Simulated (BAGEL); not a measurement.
**One shape, several levels: doublet [BPH3F3]+**

Wanted: a comparison of 4 runs (UHF/STO-3G, UHF/3-21G, ROHF/6-31G*, UHF/6-31G*) of doublet [BPH3F3]+. 

The results are computed with BAGEL 1.2.2.

## Step 1: Starting point

[BPH3F3]+ has 8 atoms, charge +1, and is taken as a doublet. As SMILES of the parent species, `[BH3-][P+](F)(F)F`. Geometry: relaxed at PBE0-D4/def2-TZVP. That shape belongs to the parent species and isn't relaxed for this state.

Bond lengths: B1–P2 1.835 Å, P2–F3 1.542 Å, P2–F4 1.542 Å, P2–F5 1.542 Å, B1–H6 1.207 Å, B1–H7 1.207 Å, B1–H8 1.207 Å. Some angles: B1–P2–F3 117.7°, B1–P2–F4 117.7°, B1–P2–F5 117.7°, F3–P2–F4 100.1°, F3–P2–F5 100.1°, F4–P2–F5 100.1°, P2–B1–H6 102.9°, P2–B1–H7 102.9°, P2–B1–H8 102.9°, H6–B1–H7 115.1°.

## Step 2: The energy at UHF/STO-3G (density fitting with cc-pvqz-jkfit) (run 1)

File input.json:

```json
{ "bagel" : [

{
  "title" : "molecule",
  "basis" : "sto-3g",
  "df_basis" : "cc-pvqz-jkfit",
  "angstrom" : true,
  "geometry" : [
    { "atom" : "B", "xyz" : [      -0.079940,       0.958130,       0.502960 ] },
    { "atom" : "P", "xyz" : [       0.055250,      -0.662160,      -0.347680 ] },
    { "atom" : "F", "xyz" : [       0.301370,      -1.910790,       0.523410 ] },
    { "atom" : "F", "xyz" : [      -1.155920,      -1.141880,      -1.173150 ] },
    { "atom" : "F", "xyz" : [       1.178770,      -0.833130,      -1.390240 ] },
    { "atom" : "H", "xyz" : [      -1.022770,       0.798330,       1.239980 ] },
    { "atom" : "H", "xyz" : [      -0.266070,       1.727350,      -0.408780 ] },
    { "atom" : "H", "xyz" : [       0.989320,       1.064150,       1.053500 ] }
  ]
},

{ "title" : "uhf", "charge" : 1, "nopen" : 1 },

{ "title" : "print", "file" : "orbitals.molden", "orbitals" : true }

]}
```

Run with:

```console
$ BAGEL_NUM_THREADS=1 BAGEL input.json > input.out
```

What it wrote:

```text
* using 1 threads per process

  ===============================================================
  ===============================================================

  *** Geometry ***

  { "atom" : "B", "xyz" : [     -0.151065,      1.810603,      0.950457 ] },
  { "atom" : "P", "xyz" : [      0.104407,     -1.251301,     -0.657020 ] },
  { "atom" : "F", "xyz" : [      0.569507,     -3.610870,      0.989102 ] },
  { "atom" : "F", "xyz" : [     -2.184372,     -2.157840,     -2.216932 ] },
  { "atom" : "F", "xyz" : [      2.227552,     -1.574388,     -2.627173 ] },
  { "atom" : "H", "xyz" : [     -1.932755,      1.508625,      2.343223 ] },
  { "atom" : "H", "xyz" : [     -0.502799,      3.264218,     -0.772482 ] },
  { "atom" : "H", "xyz" : [      1.869544,      2.010952,      1.990826 ] },

  Number of auxiliary basis functions:      725

  Since a DF basis is specified, we compute 2- and 3-index integrals:
    o Being stored without compression. Storage requirement is 0.006 GB

  Number of basis functions:       32
  Number of electrons      :       50

    * METHOD: MOLECULE                             0.47

  *** Open-shell HF ***

  === Nuclear Repulsion ===
   269.8580795941

      * DIIS with orbital gradients will be used.

  === UHF iteration (sto-3g) ===
      0       -656.48976141          0.04791563           0.08
      1       -656.70957977          0.01418730           0.09
      2       -656.72733938          0.00424410           0.09
      3       -656.72943340          0.00105968           0.09
      4       -656.72999093          0.00030276           0.09
      5       -656.73005790          0.00010444           0.09
      6       -656.73006764          0.00003140           0.10
      7       -656.73006915          0.00000673           0.10
      8       -656.73006928          0.00000191           0.09
      9       -656.73006931          0.00000093           0.09
     10       -656.73006931          0.00000083           0.09
     11       -656.73006931          0.00000067           0.09
     12       -656.73006931          0.00000058           0.09
     13       -656.73006931          0.00000055           0.09
     14       -656.73006931          0.00000051           0.09
     15       -656.73006932          0.00000043           0.09
     16       -656.73006932          0.00000027           0.09
     17       -656.73006932          0.00000006           0.09
     18       -656.73006932          0.00000002           0.09
     19       -656.73006932          0.00000002           0.09
     20       -656.73006932          0.00000001           0.09
     21       -656.73006932          0.00000000           0.09
    * SCF iteration converged.

    * S^2 (UHF) is 0.7765

    * Permanent dipole moment:
           (    0.029681,    -0.355439,    -0.187198) a.u.

    * METHOD: UHF                                  2.10

    * METHOD: PRINT                                0.00

  ===============================================================
```

Run time: 2.7 s. Hardware: 1 thread of Arm Neoverse V1, shared host; peak memory 0.082 GiB.

## Step 3: The energy at UHF/3-21G (density fitting with cc-pvqz-jkfit) (run 2)

File input.json:

```json
{ "bagel": [

{
  "title": "molecule",
  "basis": "3-21g",
  "df_basis": "cc-pvqz-jkfit",
  "angstrom": true,
  "geometry": [
    { "atom": "B", "xyz": [      -0.079940,       0.958130,       0.502960 ] },
    { "atom": "P", "xyz": [       0.055250,      -0.662160,      -0.347680 ] },
    { "atom": "F", "xyz": [       0.301370,      -1.910790,       0.523410 ] },
    { "atom": "F", "xyz": [      -1.155920,      -1.141880,      -1.173150 ] },
    { "atom": "F", "xyz": [       1.178770,      -0.833130,      -1.390240 ] },
    { "atom": "H", "xyz": [      -1.022770,       0.798330,       1.239980 ] },
    { "atom": "H", "xyz": [      -0.266070,       1.727350,      -0.408780 ] },
    { "atom": "H", "xyz": [       0.989320,       1.064150,       1.053500 ] }
  ]
},

{
  "title": "uhf",
  "charge": 1,
  "nopen": 1
},

{
  "title": "print",
  "file": "orbitals.molden",
  "orbitals": true
}

]}
```

Run with:

```console
$ BAGEL_NUM_THREADS=1 BAGEL input.json > input.out
```

What it wrote:

```text
* using 1 threads per process

  ===============================================================
  ===============================================================

  *** Geometry ***

  { "atom" : "B", "xyz" : [     -0.151065,      1.810603,      0.950457 ] },
  { "atom" : "P", "xyz" : [      0.104407,     -1.251301,     -0.657020 ] },
  { "atom" : "F", "xyz" : [      0.569507,     -3.610870,      0.989102 ] },
  { "atom" : "F", "xyz" : [     -2.184372,     -2.157840,     -2.216932 ] },
  { "atom" : "F", "xyz" : [      2.227552,     -1.574388,     -2.627173 ] },
  { "atom" : "H", "xyz" : [     -1.932755,      1.508625,      2.343223 ] },
  { "atom" : "H", "xyz" : [     -0.502799,      3.264218,     -0.772482 ] },
  { "atom" : "H", "xyz" : [      1.869544,      2.010952,      1.990826 ] },

  Number of auxiliary basis functions:      725

  Since a DF basis is specified, we compute 2- and 3-index integrals:
    o Being stored without compression. Storage requirement is 0.018 GB

  Number of basis functions:       55
  Number of electrons      :       50

    * METHOD: MOLECULE                             0.48

  *** Open-shell HF ***

  === Nuclear Repulsion ===
   269.8580795941

      * DIIS with orbital gradients will be used.

  === UHF iteration (3-21g) ===
      0       -661.28694814          0.05356766           0.18
      1       -661.46877859          0.03234497           0.17
      2       -661.51053379          0.01979763           0.17
      3       -661.53150042          0.00146334           0.17
      4       -661.53220261          0.00060719           0.16
      5       -661.53238738          0.00028757           0.16
      6       -661.53244197          0.00007530           0.16
      7       -661.53244701          0.00002532           0.16
      8       -661.53244789          0.00001144           0.16
      9       -661.53244801          0.00001119           0.16
     10       -661.53244807          0.00001159           0.15
     11       -661.53244792          0.00001004           0.16
     12       -661.53244780          0.00000654           0.16
     13       -661.53244780          0.00000280           0.16
     14       -661.53244780          0.00000084           0.16
     15       -661.53244780          0.00000027           0.16
     16       -661.53244780          0.00000015           0.16
     17       -661.53244780          0.00000008           0.17
     18       -661.53244780          0.00000006           0.16
     19       -661.53244780          0.00000007           0.17
     20       -661.53244780          0.00000006           0.17
     21       -661.53244780          0.00000004           0.16
     22       -661.53244780          0.00000003           0.17
     23       -661.53244780          0.00000002           0.17
     24       -661.53244780          0.00000002           0.17
     25       -661.53244780          0.00000002           0.17
     26       -661.53244780          0.00000001           0.17
     27       -661.53244780          0.00000001           0.16
     28       -661.53244780          0.00000001           0.16
    * SCF iteration converged.

    * S^2 (UHF) is 0.7662

    * Permanent dipole moment:
           (    0.138474,    -1.659758,    -0.870968) a.u.

    * METHOD: UHF                                  4.91

    * METHOD: PRINT                                0.01

  ===============================================================
```

Wall time 5.7 s (1 thread of Arm Neoverse V1, shared host); peak memory 0.11 GiB.

Run 3 isn't shown in full; the table further down has it.

## Step 4: A single-point energy at UHF/6-31G(d) (density fitting with cc-pvqz-jkfit, spherical functions) (run 4)

File input.json:

```json
{ "bagel" : [

{
  "title" : "molecule",
  "basis" : "6-31gs.json",
  "df_basis" : "cc-pvqz-jkfit",
  "angstrom" : "true",
  "geometry" : [
    { "atom" : "B", "xyz" : [   -0.079940,    0.958130,    0.502960 ] },
    { "atom" : "P", "xyz" : [    0.055250,   -0.662160,   -0.347680 ] },
    { "atom" : "F", "xyz" : [    0.301370,   -1.910790,    0.523410 ] },
    { "atom" : "F", "xyz" : [   -1.155920,   -1.141880,   -1.173150 ] },
    { "atom" : "F", "xyz" : [    1.178770,   -0.833130,   -1.390240 ] },
    { "atom" : "H", "xyz" : [   -1.022770,    0.798330,    1.239980 ] },
    { "atom" : "H", "xyz" : [   -0.266070,    1.727350,   -0.408780 ] },
    { "atom" : "H", "xyz" : [    0.989320,    1.064150,    1.053500 ] }
  ]
},
{ "title" : "uhf", "charge" : 1, "nopen" : 1 },
{ "title" : "print", "file" : "orbitals.molden", "orbitals" : "true" }

]}
```

The basis set 6-31G* is read from a file made from the Basis Set Exchange's data (not shown).

Run with:

```console
$ BAGEL_NUM_THREADS=1 BAGEL input.json > input.out
```

What it wrote:

```text
* using 1 threads per process

  ===============================================================
  ===============================================================

  *** Geometry ***

  { "atom" : "B", "xyz" : [     -0.151065,      1.810603,      0.950457 ] },
  { "atom" : "P", "xyz" : [      0.104407,     -1.251301,     -0.657020 ] },
  { "atom" : "F", "xyz" : [      0.569507,     -3.610870,      0.989102 ] },
  { "atom" : "F", "xyz" : [     -2.184372,     -2.157840,     -2.216932 ] },
  { "atom" : "F", "xyz" : [      2.227552,     -1.574388,     -2.627173 ] },
  { "atom" : "H", "xyz" : [     -1.932755,      1.508625,      2.343223 ] },
  { "atom" : "H", "xyz" : [     -0.502799,      3.264218,     -0.772482 ] },
  { "atom" : "H", "xyz" : [      1.869544,      2.010952,      1.990826 ] },

  Number of auxiliary basis functions:      725

  Since a DF basis is specified, we compute 2- and 3-index integrals:
    o Being stored without compression. Storage requirement is 0.037 GB

  Number of basis functions:       80
  Number of electrons      :       50

    * METHOD: MOLECULE                             0.57

  *** Open-shell HF ***

  === Nuclear Repulsion ===
   269.8580795941

      * DIIS with orbital gradients will be used.

  === UHF iteration (6-31gs.json) ===
      0       -664.79121271          0.04864911           0.26
      1       -664.96192432          0.03293670           0.25
      2       -665.02745571          0.02103750           0.25
      3       -665.07363986          0.00115318           0.26
      4       -665.07429038          0.00059175           0.25
      5       -665.07450863          0.00032290           0.25
      6       -665.07462675          0.00010544           0.24
      7       -665.07463940          0.00002874           0.25
      8       -665.07464031          0.00001347           0.26
      9       -665.07464050          0.00001243           0.25
     10       -665.07464059          0.00001294           0.25
     11       -665.07464018          0.00001000           0.24
     12       -665.07463974          0.00000469           0.24
     13       -665.07463972          0.00000198           0.23
     14       -665.07463973          0.00000108           0.23
     15       -665.07463974          0.00000063           0.24
     16       -665.07463974          0.00000033           0.24
     17       -665.07463974          0.00000023           0.25
     18       -665.07463974          0.00000017           0.25
     19       -665.07463974          0.00000017           0.25
     20       -665.07463974          0.00000017           0.25
     21       -665.07463974          0.00000017           0.25
     22       -665.07463974          0.00000016           0.25
     23       -665.07463974          0.00000015           0.25
     24       -665.07463974          0.00000015           0.26
     25       -665.07463974          0.00000015           0.26
     26       -665.07463974          0.00000011           0.25
     27       -665.07463974          0.00000007           0.24
     28       -665.07463974          0.00000004           0.24
     29       -665.07463974          0.00000003           0.23
     30       -665.07463974          0.00000002           0.23
     31       -665.07463974          0.00000001           0.23
     32       -665.07463974          0.00000001           0.25
     33       -665.07463974          0.00000001           0.25
     34       -665.07463974          0.00000001           0.25
     35       -665.07463974          0.00000001           0.25
     36       -665.07463974          0.00000001           0.25
     37       -665.07463974          0.00000001           0.25
     38       -665.07463974          0.00000001           0.24
     39       -665.07463974          0.00000001           0.25
    * SCF iteration converged.

    * S^2 (UHF) is 0.7668

    * Permanent dipole moment:
           (    0.119472,    -1.432021,    -0.751414) a.u.

    * METHOD: UHF                                 10.10

    * METHOD: PRINT                                0.02

  ===============================================================
```

Run time: 11 s. Hardware: 1 thread of Arm Neoverse V1, shared host; peak memory 0.15 GiB.

## Step 5: All runs side by side

```csv
run,level,energy (Eh),⟨S²⟩,wall time
1,UHF/STO-3G (density fitting with cc-pvqz-jkfit),-656.730069,0.776,2.7 s
2,UHF/3-21G (density fitting with cc-pvqz-jkfit),-661.532448,0.766,5.7 s
3,"ROHF/6-31G* (density fitting with cc-pvqz-jkfit, spherical functions)",-665.069386,0.750,11 s
4,"UHF/6-31G* (density fitting with cc-pvqz-jkfit, spherical functions)",-665.074640,0.767,11 s
```

## Step 6: Summary of results

```
           quantity          value
run 4: total energy  -665.07464 Eh
        run 4: ⟨S²⟩          0.767
```

In words: In run 1 the basis is minimal, so the values are rough. All runs together took 30 s, the longest 11 s.
